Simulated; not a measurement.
# Ge2As: candidate structures, part 4 of 4

2 trial structures of Ge2As are relaxed, then compared.

DFT PBE, scalar-relativistic, plane waves, PAW. The steps go on from the part before.

### 7 Relaxing cell and atoms (candidate B)

input.yaml

```yaml
crystal:
  lattice:
    - [-1.903472652, 1.903472652, 4.137354583]
    - [1.903472652, -1.903472652, 4.137354583]
    - [1.903472652, 1.903472652, -4.137354583]
  atoms:
    - { symbol: Ge, position: [0.6651941082, 0.6651941082, 0.0] }
    - { symbol: Ge, position: [0.3348058918, 0.3348058918, 0.0] }
    - { symbol: As, position: [0.0, 0.0, 0.0] }
basis:
  ecutwfc: 420
kpoints:
  mp_grid: { grid: [18, 18, 18] }
hamiltonian:
  xc: pbe
scf:
  occupations: { method: gaussian, width: 0.1 }
output:
  forces: true
  stress: true
  eigenvalues: true
relax:
  adjacent_minimum: "off"
  f_tol: 0.01
  max_steps: 80
  cell: { stress_tol: 0.05 }
```

Started as:

```sh
$ dft run input.yaml --threads 1 --pin off --max-ram 2560MiB --backend cpu --events-out ev --progress --plain --runs-dir out
```

Standard output:

```text
Warning: RAYON_NUM_THREADS=1 ignored (pool sized by the plan → 1); use --threads N
Engine: dft, x86_64-unknown-linux-gnu
Pseudopotentials: kind: paw
Pseudopotential: Ge, paw, valence charge 14, recommended cutoff 420 eV (normal), Ge.paw
Pseudopotential: As, paw, valence charge 15, recommended cutoff 420 eV (normal), As.paw
Functional definition: PBE
  parameter kappa = 0.804
  parameter beta = 0.06672455060314922
  exchange = pbe_x(kappa = kappa, mu = beta*pi^2/3)
  correlation = pbe_c(beta = beta)
Crystal: 3 atoms, lattice volume = 59.962 Å³
Basis set: ecut = 420 eV, 1153 PW (Γ), exchange–correlation on 72×72×72 points (8 copies of the dense FFT grid, shifted against one another)
Bands: 26, of which v1, the nominal top of the filled ones, is band 22 counted from 1 (21 counted from 0)
Symmetry: 16 space group operations
Space group: I4/mmm (ITA 139), of the structure as read, at distance tolerance 3.9e-5 Å
k-points: 480 of 5832
Non-local potential: Ge, projectors of the file, l = 0: 2, l = 1: 2, l = 2: 3, l = 3: 1
Non-local potential: As, projectors of the file, l = 0: 2, l = 1: 2, l = 2: 3, l = 3: 1
PAW form: soft (Blöchl's): semilocal exchange-correlation on the pseudo side does not see the compensation charge
PAW one-centre angular grid: Ge, 590 points (default); XC on 64 Gauss nodes
PAW one-centre angular grid: As, 590 points (default); XC on 64 Gauss nodes
Initial density: superposition of atomic densities (neutral atoms: chi_scale 0, normalization atom), corrected by the library's trained network
Initial wavefunctions: pseudopotential atomic-orbital guess
Functional: x = pbe(κ = 0.804, μ = 0.2195149727645171), c = pbe(β = 0.06672455060314922)
SCF iter   1: F=—  HF=-13445.034504 eV  |F-HF|=—  |Δ(HF+E_count)|=         —  Δρ=1.25e-3  dr2=9.25e-4  ethr=1.77e-3  ⟨swp⟩=5.3  Hψ=46534  notcnv=0
preconditioner: auto → Kerker (q_TF=auto, 2.581 Å⁻¹)  [metal: Δε(μ)=0.003 eV  Ē_g=20.024 eV  σ=0.100 eV  W_gap=0.02  n_scr=14 (ndim 8)  ℏωp=27.5 eV  f_vac=0.000  D(μ)=1.58/eV (n_scr^D=10)]
SCF iter   2: F=—  HF=-13445.033935 eV  |F-HF|=—  |Δ(HF+E_count)|=   5.69e-4  Δρ=8.37e-4  dr2=4.04e-4  ethr=2.15e-6  ⟨swp⟩=2.0  Hψ=22707  notcnv=0
SCF iter   3: F=—  HF=-13445.034037 eV  |F-HF|=—  |Δ(HF+E_count)|=   1.02e-4  Δρ=3.29e-4  dr2=7.60e-5  ethr=9.39e-7  ⟨swp⟩=2.0  Hψ=20210  notcnv=0
SCF iter   4: F=—  HF=-13445.033998 eV  |F-HF|=—  |Δ(HF+E_count)|=   3.85e-5  Δρ=1.39e-4  dr2=7.08e-6  ethr=1.77e-7  ⟨swp⟩=2.0  Hψ=20230  notcnv=0
SCF iter   5: F=—  HF=-13445.033998 eV  |F-HF|=—  |Δ(HF+E_count)|=   7.30e-7  Δρ=3.49e-5  dr2=8.69e-7  ethr=1.65e-8  ⟨swp⟩=2.0  Hψ=22580  notcnv=0
SCF iter   6: F=—  HF=-13445.033998 eV  |F-HF|=—  |Δ(HF+E_count)|=   1.59e-8  Δρ=2.71e-5  dr2=2.10e-7  ethr=2.02e-9  ⟨swp⟩=2.0  Hψ=22621  notcnv=0
SCF iter   7: F=-13445.033997 eV  HF=-13445.033997 eV  |F-HF|=1.80e-8  |Δ(HF+E_count)|=   2.31e-7  Δρ=8.82e-6  dr2=2.67e-8  ethr=2.33e-10  ⟨swp⟩=5.2  Hψ=46568  notcnv=0
SCF 1 converged in 7 iterations: F = -13445.033997 eV  dr2 = 2.67e-8
relax step   1: F+E_penalty+E_count = -13445.03399746 eV  Δ(F+E_penalty+E_count) = +0.000e0 eV  max|allowed force component| = 3.570e-3 eV/Å  Δτ_max = 0.0000 Å  P = +0.369 GPa  Ω = 59.962 Å³  (7 SCF iters, dr2 threshold 1.00e-7 eV, accepted)
Crystal: 3 atoms, lattice volume = 59.505 Å³
Basis set: ecut = 420 eV, 1179 PW (Γ), exchange–correlation on 72×72×72 points (8 copies of the dense FFT grid, shifted against one another)
Initial density: handed on by an earlier stage of this run
Initial wavefunctions: those handed on with the density
iter 1 solved again at ethr=4.85e-6 eV; its pass at ethr=3.10e-3 eV (dr2=2.08e-3 eV) is discarded
SCF iter   1: F=—  HF=-13445.065755 eV  |F-HF|=—  |Δ(HF+E_count)|=         —  Δρ=1.50e-3  dr2=2.12e-3  ethr=4.85e-6  ⟨swp⟩=1.2  Hψ=67643  notcnv=0
preconditioner: auto → Kerker (q_TF=auto, 2.585 Å⁻¹)  [metal: Δε(μ)=0.001 eV  Ē_g=20.033 eV  σ=0.100 eV  W_gap=0.00  n_scr=14 (ndim 8)  ℏωp=27.7 eV  f_vac=0.000  D(μ)=1.64/eV (n_scr^D=10)]
SCF iter   2: F=—  HF=-13445.065424 eV  |F-HF|=—  |Δ(HF+E_count)|=   3.30e-4  Δρ=9.50e-4  dr2=8.45e-4  ethr=4.85e-6  ⟨swp⟩=1.0  Hψ=12482  notcnv=0
SCF iter   3: F=—  HF=-13445.065206 eV  |F-HF|=—  |Δ(HF+E_count)|=   2.18e-4  Δρ=1.45e-4  dr2=1.58e-5  ethr=1.96e-6  ⟨swp⟩=2.0  Hψ=14875  notcnv=0
SCF iter   4: F=—  HF=-13445.065198 eV  |F-HF|=—  |Δ(HF+E_count)|=   8.43e-6  Δρ=8.32e-5  dr2=4.71e-6  ethr=3.68e-8  ⟨swp⟩=2.0  Hψ=22824  notcnv=0
SCF iter   5: F=—  HF=-13445.065197 eV  |F-HF|=—  |Δ(HF+E_count)|=   4.87e-7  Δρ=2.45e-5  dr2=4.11e-7  ethr=1.10e-8  ⟨swp⟩=2.0  Hψ=22294  notcnv=0
SCF iter   6: F=-13445.065197 eV  HF=-13445.065197 eV  |F-HF|=1.48e-8  |Δ(HF+E_count)|=   6.01e-8  Δρ=6.69e-6  dr2=2.94e-8  ethr=6.98e-10  ⟨swp⟩=4.3  Hψ=40664  notcnv=0
SCF 2 converged in 6 iterations: F = -13445.065197 eV  dr2 = 2.94e-8
relax step   2: F+E_penalty+E_count = -13445.06519715 eV  Δ(F+E_penalty+E_count) = -3.120e-2 eV  max|allowed force component| = 9.711e-3 eV/Å  Δτ_max = 0.0016 Å  P = +0.167 GPa  Ω = 59.505 Å³  energy of the carried Pulay correction = +8.126e-5 eV  (6 SCF iters, dr2 threshold 3.00e-7 eV, accepted)
Crystal: 3 atoms, lattice volume = 57.127 Å³
Basis set: ecut = 420 eV, 1083 PW (Γ), exchange–correlation on 72×72×72 points (8 copies of the dense FFT grid, shifted against one another)
iter 1 solved again at ethr=1.30e-5 eV; its pass at ethr=3.10e-3 eV (dr2=5.57e-3 eV) is discarded
SCF iter   1: F=—  HF=-13445.098190 eV  |F-HF|=—  |Δ(HF+E_count)|=         —  Δρ=2.95e-3  dr2=5.86e-3  ethr=1.30e-5  ⟨swp⟩=2.0  Hψ=75163  notcnv=0
preconditioner: auto → Kerker (q_TF=auto, 2.602 Å⁻¹)  [metal: Δε(μ)=0.010 eV  Ē_g=20.158 eV  σ=0.100 eV  W_gap=0.06  n_scr=14 (ndim 8)  ℏωp=28.2 eV  f_vac=0.000  D(μ)=1.52/eV (n_scr^D=10)]
SCF iter   2: F=—  HF=-13445.097525 eV  |F-HF|=—  |Δ(HF+E_count)|=   6.65e-4  Δρ=1.90e-3  dr2=2.47e-3  ethr=1.30e-5  ⟨swp⟩=1.0  Hψ=12480  notcnv=0
SCF iter   3: F=—  HF=-13445.097084 eV  |F-HF|=—  |Δ(HF+E_count)|=   4.40e-4  Δρ=2.27e-4  dr2=2.42e-5  ethr=5.76e-6  ⟨swp⟩=2.0  Hψ=14985  notcnv=0
SCF iter   4: F=—  HF=-13445.097085 eV  |F-HF|=—  |Δ(HF+E_count)|=   2.14e-7  Δρ=1.38e-4  dr2=1.14e-5  ethr=5.64e-8  ⟨swp⟩=2.0  Hψ=22838  notcnv=0
SCF iter   5: F=—  HF=-13445.097083 eV  |F-HF|=—  |Δ(HF+E_count)|=   1.31e-6  Δρ=5.97e-5  dr2=1.99e-6  ethr=2.64e-8  ⟨swp⟩=2.5  Hψ=22259  notcnv=0
SCF iter   6: F=-13445.097083 eV  HF=-13445.097083 eV  |F-HF|=8.83e-8  |Δ(HF+E_count)|=   1.27e-7  Δρ=1.73e-5  dr2=1.76e-7  ethr=6.98e-10  ⟨swp⟩=3.3  Hψ=53767  notcnv=0
SCF 3 converged in 6 iterations: F = -13445.097083 eV  dr2 = 1.76e-7
relax step   3: F+E_penalty+E_count = -13445.09708306 eV  Δ(F+E_penalty+E_count) = -3.189e-2 eV  max|allowed force component| = 9.866e-3 eV/Å  Δτ_max = 0.0238 Å  P = +2.002 GPa  Ω = 57.127 Å³  energy of the carried Pulay correction = +5.115e-4 eV  (6 SCF iters, dr2 threshold 3.00e-7 eV, accepted)
[... from here on, the SCF cycles and remarks between the steps are left out ...]
relax step   4: F+E_penalty+E_count = -13445.10709403 eV  Δ(F+E_penalty+E_count) = -1.001e-2 eV  max|allowed force component| = 6.816e-2 eV/Å  Δτ_max = 0.0221 Å  P = -1.859 GPa  Ω = 60.370 Å³  energy of the carried Pulay correction = -6.508e-5 eV  (7 SCF iters, dr2 threshold 3.00e-7 eV, accepted)
relax step   5: F+E_penalty+E_count = -13445.13155695 eV  Δ(F+E_penalty+E_count) = -2.446e-2 eV  max|allowed force component| = 2.203e-2 eV/Å  Δτ_max = 0.0236 Å  P = -0.374 GPa  Ω = 58.867 Å³  energy of the carried Pulay correction = +2.003e-4 eV  (5 SCF iters, dr2 threshold 3.00e-7 eV, accepted)
relax step   6: F+E_penalty+E_count = -13445.13378454 eV  Δ(F+E_penalty+E_count) = -2.228e-3 eV  max|allowed force component| = 1.168e-4 eV/Å  Δτ_max = 0.0363 Å  P = +0.932 GPa  Ω = 57.609 Å³  energy of the carried Pulay correction = +4.293e-4 eV  (7 SCF iters, dr2 threshold 3.00e-7 eV, accepted)
relax step   7: F+E_penalty+E_count = -13445.13431750 eV  Δ(F+E_penalty+E_count) = -5.330e-4 eV  max|allowed force component| = 6.366e-3 eV/Å  Δτ_max = 0.0153 Å  P = -0.851 GPa  Ω = 59.375 Å³  energy of the carried Pulay correction = +1.129e-4 eV  (6 SCF iters, dr2 threshold 3.00e-7 eV, accepted)
relax step   8: F+E_penalty+E_count = -13445.13589794 eV  Δ(F+E_penalty+E_count) = -1.580e-3 eV  max|allowed force component| = 2.620e-2 eV/Å  Δτ_max = 0.0161 Å  P = +0.712 GPa  Ω = 58.085 Å³  energy of the carried Pulay correction = +3.419e-4 eV  (6 SCF iters, dr2 threshold 3.00e-7 eV, accepted)
relax step   9: F+E_penalty+E_count = -13445.13698038 eV  Δ(F+E_penalty+E_count) = -1.082e-3 eV  max|allowed force component| = 9.949e-3 eV/Å  Δτ_max = 0.0016 Å  P = -0.137 GPa  Ω = 58.746 Å³  energy of the carried Pulay correction = +2.236e-4 eV  (4 SCF iters, dr2 threshold 3.00e-7 eV, accepted)
relax step  10: F+E_penalty+E_count = -13445.13708921 eV  Δ(F+E_penalty+E_count) = -1.088e-4 eV  max|allowed force component| = 1.090e-3 eV/Å  Δτ_max = 0.0006 Å  P = +0.007 GPa  Ω = 58.657 Å³  energy of the carried Pulay correction = +2.392e-4 eV  (4 SCF iters, dr2 threshold 1.22e-7 eV, accepted)
relax step  11: F+E_penalty+E_count = -13445.13711924 eV  Δ(F+E_penalty+E_count) = -3.003e-5 eV  max|allowed force component| = 2.712e-3 eV/Å  Δτ_max = 0.0016 Å  P = +0.020 GPa  Ω = 58.652 Å³  energy of the carried Pulay correction = +2.399e-4 eV  (8 SCF iters, accepted)
relax step  12: F+E_penalty+E_count = -13445.14955467 eV  Δ(F+E_penalty+E_count) = -1.244e-2 eV  max|allowed force component| = 6.178e-3 eV/Å  Δτ_max = 0.0000 Å  P = +0.423 GPa  Ω = 58.652 Å³  stress off target by 1.12e0 GPa  SCF on the basis re-selected at this cell (its energy is not comparable with the rows above)  (9 SCF iters)
relax step  13: F+E_penalty+E_count = -13445.16479455 eV  Δ(F+E_penalty+E_count) = -1.524e-2 eV  max|allowed force component| = 2.800e-2 eV/Å  Δτ_max = 0.0344 Å  P = +0.623 GPa  Ω = 58.839 Å³  energy of the carried Pulay correction = -1.862e-5 eV  (6 SCF iters, dr2 threshold 3.00e-7 eV, accepted)
relax step  14: F+E_penalty+E_count = -13445.16577202 eV  Δ(F+E_penalty+E_count) = -9.775e-4 eV  max|allowed force component| = 6.950e-5 eV/Å  Δτ_max = 0.0003 Å  P = +0.112 GPa  Ω = 59.289 Å³  energy of the carried Pulay correction = -1.006e-4 eV  (3 SCF iters, dr2 threshold 3.00e-7 eV, accepted)
relax step  15: F+E_penalty+E_count = -13445.16580230 eV  Δ(F+E_penalty+E_count) = -3.028e-5 eV  max|allowed force component| = 2.171e-3 eV/Å  Δτ_max = 0.0028 Å  P = +0.009 GPa  Ω = 59.437 Å³  energy of the carried Pulay correction = -1.270e-4 eV  (5 SCF iters, dr2 threshold 3.80e-8 eV, accepted)
iter 1 solved again at ethr=6.30e-8 eV; its pass at ethr=3.10e-3 eV (dr2=2.71e-5 eV) is discarded
SCF iter   1: F=—  HF=-13445.162560 eV  |F-HF|=—  |Δ(HF+E_count)|=         —  Δρ=1.10e-3  dr2=1.57e-5  ethr=6.30e-8  ⟨swp⟩=3.0  Hψ=75865  notcnv=0
preconditioner: auto → Kerker (q_TF=auto, 2.585 Å⁻¹)  [metal: Δε(μ)=0.008 eV  Ē_g=20.111 eV  σ=0.100 eV  W_gap=0.04  n_scr=12 (ndim 8)  ℏωp=27.7 eV  f_vac=0.000  D(μ)=1.39/eV (n_scr^D=10)]
SCF iter   2: F=—  HF=-13445.165169 eV  |F-HF|=—  |Δ(HF+E_count)|=   2.61e-3  Δρ=5.58e-4  dr2=3.97e-6  ethr=3.66e-8  ⟨swp⟩=2.0  Hψ=15119  notcnv=0
SCF iter   3: F=—  HF=-13445.166088 eV  |F-HF|=—  |Δ(HF+E_count)|=   9.19e-4  Δρ=9.48e-6  dr2=4.29e-9  ethr=9.24e-9  ⟨swp⟩=2.0  Hψ=15219  notcnv=0
SCF iter   4: F=—  HF=-13445.166088 eV  |F-HF|=—  |Δ(HF+E_count)|=   2.32e-7  Δρ=1.89e-6  dr2=1.95e-9  ethr=9.97e-12  ⟨swp⟩=2.0  Hψ=22820  notcnv=0
SCF iter   5: F=—  HF=-13445.166088 eV  |F-HF|=—  |Δ(HF+E_count)|=  6.29e-10  Δρ=9.13e-7  dr2=6.64e-10  ethr=4.52e-12  ⟨swp⟩=2.0  Hψ=21658  notcnv=0
SCF iter   6: F=—  HF=-13445.166088 eV  |F-HF|=—  |Δ(HF+E_count)|=  3.64e-11  Δρ=2.60e-7  dr2=7.15e-11  ethr=1.55e-12  ⟨swp⟩=3.0  Hψ=23218  notcnv=0
SCF iter   7: F=-13445.166088 eV  HF=-13445.166088 eV  |F-HF|=1.27e-11  |Δ(HF+E_count)|=  3.64e-12  Δρ=1.15e-7  dr2=1.58e-11  ethr=1.00e-12  ⟨swp⟩=5.0  Hψ=48878  notcnv=0
SCF 16 converged in 7 iterations: F = -13445.166088 eV  dr2 = 1.58e-11
relax step  16: F+E_penalty+E_count = -13445.16608832 eV  Δ(F+E_penalty+E_count) = -2.860e-4 eV  max|allowed force component| = 2.408e-3 eV/Å  Δτ_max = 0.0000 Å  P = +0.018 GPa  Ω = 59.437 Å³  stress off target by 2.32e-2 GPa  SCF on the basis re-selected at this cell (its energy is not comparable with the rows above)  (7 SCF iters)
basis re-selected at this cell: Δ(F+E_penalty+E_count) = -2.860e-4 eV, ΔP = +0.010 GPa vs the last step (what re-selecting the basis moved, of the pressure what is left beyond the Pulay correction that the steps carried, after the strain that the cell walked since its last selection, with what the two solves' SCF thresholds leave and, on support functions, any second-order correction that the steps lacked; it is no measure of the basis error at this ecutwfc). This SCF's stress stands 2.32e-2 GPa from its target on what of the cell is left free (relax.cell.stress_tol is 5.00e-2 GPa) and its largest allowed force component is 2.41e-3 eV/Å (relax.f_tol is 1.00e-2 eV/Å): within both
SCF converged after 7 iterations
Free energy (F): -13445.166088 eV
Harris-Foulkes:  -13445.166088 eV  (|F-HF|=1.27e-11)
Internal energy: -13445.159154 eV  (E = F + TS)
E sigma→0 (E₀):  -13445.162621 eV
Entropy (-TS):   -0.006934 eV (-2.311 meV/atom)
Fermi energy:    10.805677 eV
--- Per-component energies (eV) ---
  E_band       = -459.806837
  E_kinetic    = 321.652359
  E_local      = -5913.885180  (includes V_loc(G=0)·N_el)
  E_nonlocal   = 157.940846
  E_hartree    = 2779.409451
  E_xc         = -230.056954
  E_vxc        = -207.709597  (∫ρ·V_xc dr)
  E_paw        = -5865.507805  (= ΣΔE_a)
  E_vpaw       = -376.624861  (= ΣTr[D̂ρ^β])
  E_aug_tail   = 0.000579  (compensation charges beyond the density's cutoff)
  E_ewald      = -4694.712450
  E_smearing   = -0.006934  (= −TS)
  E_closure    = 0.000000  (closes the sum)
  Σ components = -13445.166088   (vs F -13445.166088, Δ=0.00e0)
--- Forces (eV/Å), atoms counted from 1 ---
  atom   1  Ge     0.00000000     0.00000000    -0.00240812
  atom   2  Ge     0.00000000     0.00000000     0.00240812
  atom   3  As     0.00000000     0.00000000     0.00000000
  max |Σ_I F_I| component: 1.89e-29 eV/Å
--- Stress (GPa, compression-positive) ---
        0.023184      -0.000000       0.000000
       -0.000000       0.023184       0.000000
        0.000000       0.000000       0.008990
  P = ⅓ Tr σ = 0.0185 GPa (0.185 kbar)
--- Band table (eV; the first three rows and the last of 480) ---
  k-point 0: bands = ["-24.9908", "-24.9854", "-24.9719", "-24.9719", "-24.9674", "-13.9518", "-13.9440", "-13.9365", "-13.9310", "-13.9304", "-13.9304", "-13.9210", "-13.9170", "-13.9170", "-13.9106", "-3.0184", "3.1009", "3.2541", "9.5665", "9.8566", "9.8566", "11.2604", "12.4145", "12.4145", "15.6265", "17.0794"]
  k-point 1: bands = ["-24.9904", "-24.9855", "-24.9719", "-24.9719", "-24.9673", "-13.9505", "-13.9439", "-13.9359", "-13.9325", "-13.9306", "-13.9303", "-13.9202", "-13.9172", "-13.9169", "-13.9106", "-2.9440", "3.1667", "3.2809", "8.5612", "9.6000", "10.5075", "11.0385", "12.0886", "13.2766", "16.0227", "17.5518"]
  k-point 2: bands = ["-24.9894", "-24.9859", "-24.9721", "-24.9721", "-24.9669", "-13.9470", "-13.9438", "-13.9363", "-13.9340", "-13.9312", "-13.9302", "-13.9181", "-13.9179", "-13.9166", "-13.9102", "-2.7213", "3.3403", "3.3605", "7.6586", "8.9896", "9.5062", "11.3644", "12.4702", "14.5771", "16.3022", "17.0283"]
  k-point 479: bands = ["-24.9908", "-24.9854", "-24.9718", "-24.9718", "-24.9674", "-13.9654", "-13.9541", "-13.9469", "-13.9469", "-13.9342", "-13.9296", "-13.9121", "-13.9002", "-13.9002", "-13.8986", "-2.4872", "0.1131", "6.4939", "9.2944", "9.2944", "10.2429", "13.3385", "14.6037", "14.8231", "15.1810", "15.1810"]
--- Relaxed structure (14 steps of the walk, 14 accepted, 2 SCFs on fresh bases) ---
  F+E_penalty+E_count = -13445.16608832 eV   max|allowed force component| = 2.408e-3 eV/Å   (the final SCF, on the basis selected at the relaxed cell)
  cell:  # Å, volume = 59.4365 Å³
    - [-1.7154377576651696, 1.7154377576651696, 5.0494451772094475]
    - [1.7154377576651696, -1.7154377576651696, 5.0494451772094475]
    - [1.7154377576651696, 1.7154377576651696, -5.0494451772094475]
  atoms:
    - { symbol: Ge, position: [0.6481556189899967, 0.6481556189899967, 5.188696183244431e-34] }
    - { symbol: Ge, position: [0.35184438101000304, 0.35184438101000304, 3.3582927801248427e-34] }
    - { symbol: As, position: [-2.664195651063433e-19, -2.6641956510634324e-19, -1.0625197118591294e-34] }
```

Wall time 9 min (1 thread of Intel Xeon Platinum 8488C (Sapphire Rapids), shared host); peak memory 0.89 GiB.

Step by step:

```
step  E - E(step 1) (eV/cell)  largest force component (eV/Å)  pressure (GPa)  volume (Å³)
   1                   0.0000                          0.0036            0.37        59.96
   2                  -0.0312                          0.0097            0.17        59.51
   3                  -0.0631                          0.0099            2.00        57.13
   4                  -0.0731                          0.0682           -1.86        60.37
   5                  -0.0976                          0.0220           -0.37        58.87
   6                  -0.0998                          0.0001            0.93        57.61
   7                  -0.1003                          0.0064           -0.85        59.37
   8                  -0.1019                          0.0262            0.71        58.09
   9                  -0.1030                          0.0099           -0.14        58.75
  10                  -0.1031                          0.0011            0.01        58.66
  11                  -0.1031                          0.0027            0.02        58.65
  12                  -0.1156                          0.0062            0.42        58.65
  13                  -0.1308                          0.0280            0.62        58.84
  14                  -0.1318                          0.0001            0.11        59.29
  15                  -0.1318                          0.0022            0.01        59.44
  16                  -0.1321                          0.0024            0.02        59.44
```

Step 1 is the start. Steps 12, 16 each repeat the geometry before them on a plane-wave basis chosen anew, so the energy can jump there without any move.

Lengths and angles in the start's conventional setting:

|  | before | after | change |
| --- | --- | --- | --- |
| a (Å) | 3.807 | 3.431 | -9.9 % |
| b (Å) | 3.807 | 3.431 | -9.9 % |
| c (Å) | 8.275 | 10.099 | +22.0 % |
| volume (Å³/atom) | 19.99 | 19.81 | -0.9 % |
| shortest distance (Å) | 2.734 | 2.850 | +4.3 % |
| space group (0.01 Å) | I4/mmm | I4/mmm | same |

Forces and stress were held to the start's 16 operations: a distortion of lower symmetry was not tested.

### 8 Changing settings: mp_grid.grid [22, 22, 22]

input.yaml

```yaml
crystal:
  lattice:
    - [-1.7154377577, 1.7154377577, 5.0494451772]
    - [1.7154377577, -1.7154377577, 5.0494451772]
    - [1.7154377577, 1.7154377577, -5.0494451772]
  atoms:
    - { symbol: Ge, position: [0.648155619, 0.648155619, 0.0] }
    - { symbol: Ge, position: [0.351844381, 0.351844381, 0.0] }
    - { symbol: As, position: [0.0, 0.0, 0.0] }
basis:
  ecutwfc: 420
kpoints:
  mp_grid: { grid: [22, 22, 22] }
hamiltonian:
  xc: pbe
scf:
  occupations: { method: gaussian, width: 0.1 }
output:
  forces: true
  eigenvalues: true
  stress: true
```

Started as:

```sh
$ dft run input.yaml --threads 1 --pin off --max-ram 2560MiB --backend cpu --events-out ev --progress --plain --runs-dir out
```

Standard output, shortened:

```text
Warning: RAYON_NUM_THREADS=1 ignored (pool sized by the plan → 1); use --threads N
[...]
[... 4 set-up lines as earlier in the session ...]
[...]
Crystal: 3 atoms, lattice volume = 59.437 Å³
[...]
Fermi energy:    10.824082 eV
[...]
--- Forces (eV/Å), atoms counted from 1 ---
  atom   1  Ge     0.00000000     0.00000000    -0.00985381
  atom   2  Ge     0.00000000     0.00000000     0.00985381
  atom   3  As     0.00000000     0.00000000    -0.00000000
[...]
--- Stress (GPa, compression-positive) ---
       -0.071576       0.000000       0.000000
        0.000000      -0.071576       0.000000
        0.000000       0.000000       0.322468
  P = ⅓ Tr σ = 0.0598 GPa (0.598 kbar)
--- Band table (eV; the first three rows and the last of 834) ---
[... band rows left out ...]
[...]
```

Wall time 41 s (1 thread of Intel Xeon Platinum 8488C (Sapphire Rapids), shared host); peak memory 1.1 GiB.

```
    run     ending  energy change  pressure (GPa)  gap (eV)  force (eV/Å)  cycles   time
 step 7  converged              0             0.0      0.00          0.00       -  9 min
variant  converged  +0.5 meV/atom             0.1      0.00          0.01       6   41 s
```

Changing the k-point mesh leaves the energy as it was (+0.5 meV/atom).

### 9 Results

The summary covers parts 1 to 4.

Formation energies count from the elements, computed with the same settings in runs not shown here.

```
candidate                             start  space group at the end  atoms  volume (Å³/atom)  energy above the lowest (meV/atom)  gap on the mesh (eV)  formation energy (eV/atom)
        A    MgGa2 type (P6_3/mmc, No. 194)                P6_3/mmc      6             20.58                                 0.0                  0.00                      +0.194
        B  anti-CaC2 type (I4/mmm, No. 139)                  I4/mmm      3             19.81                               117.3                  0.00                      +0.312
```

The lowest is A, in P6_3/mmc; B follows 117 meV/atom higher. The ranking holds among these candidates alone. The lowest formation energy here, +0.19 eV/atom, is positive, so the elements lie lower than the structures tried; another structure of the compound can lie lower. Where forces pass 15 eV/Å atoms stand far too close, the PAW spheres overlap strongly and those numbers are rough.
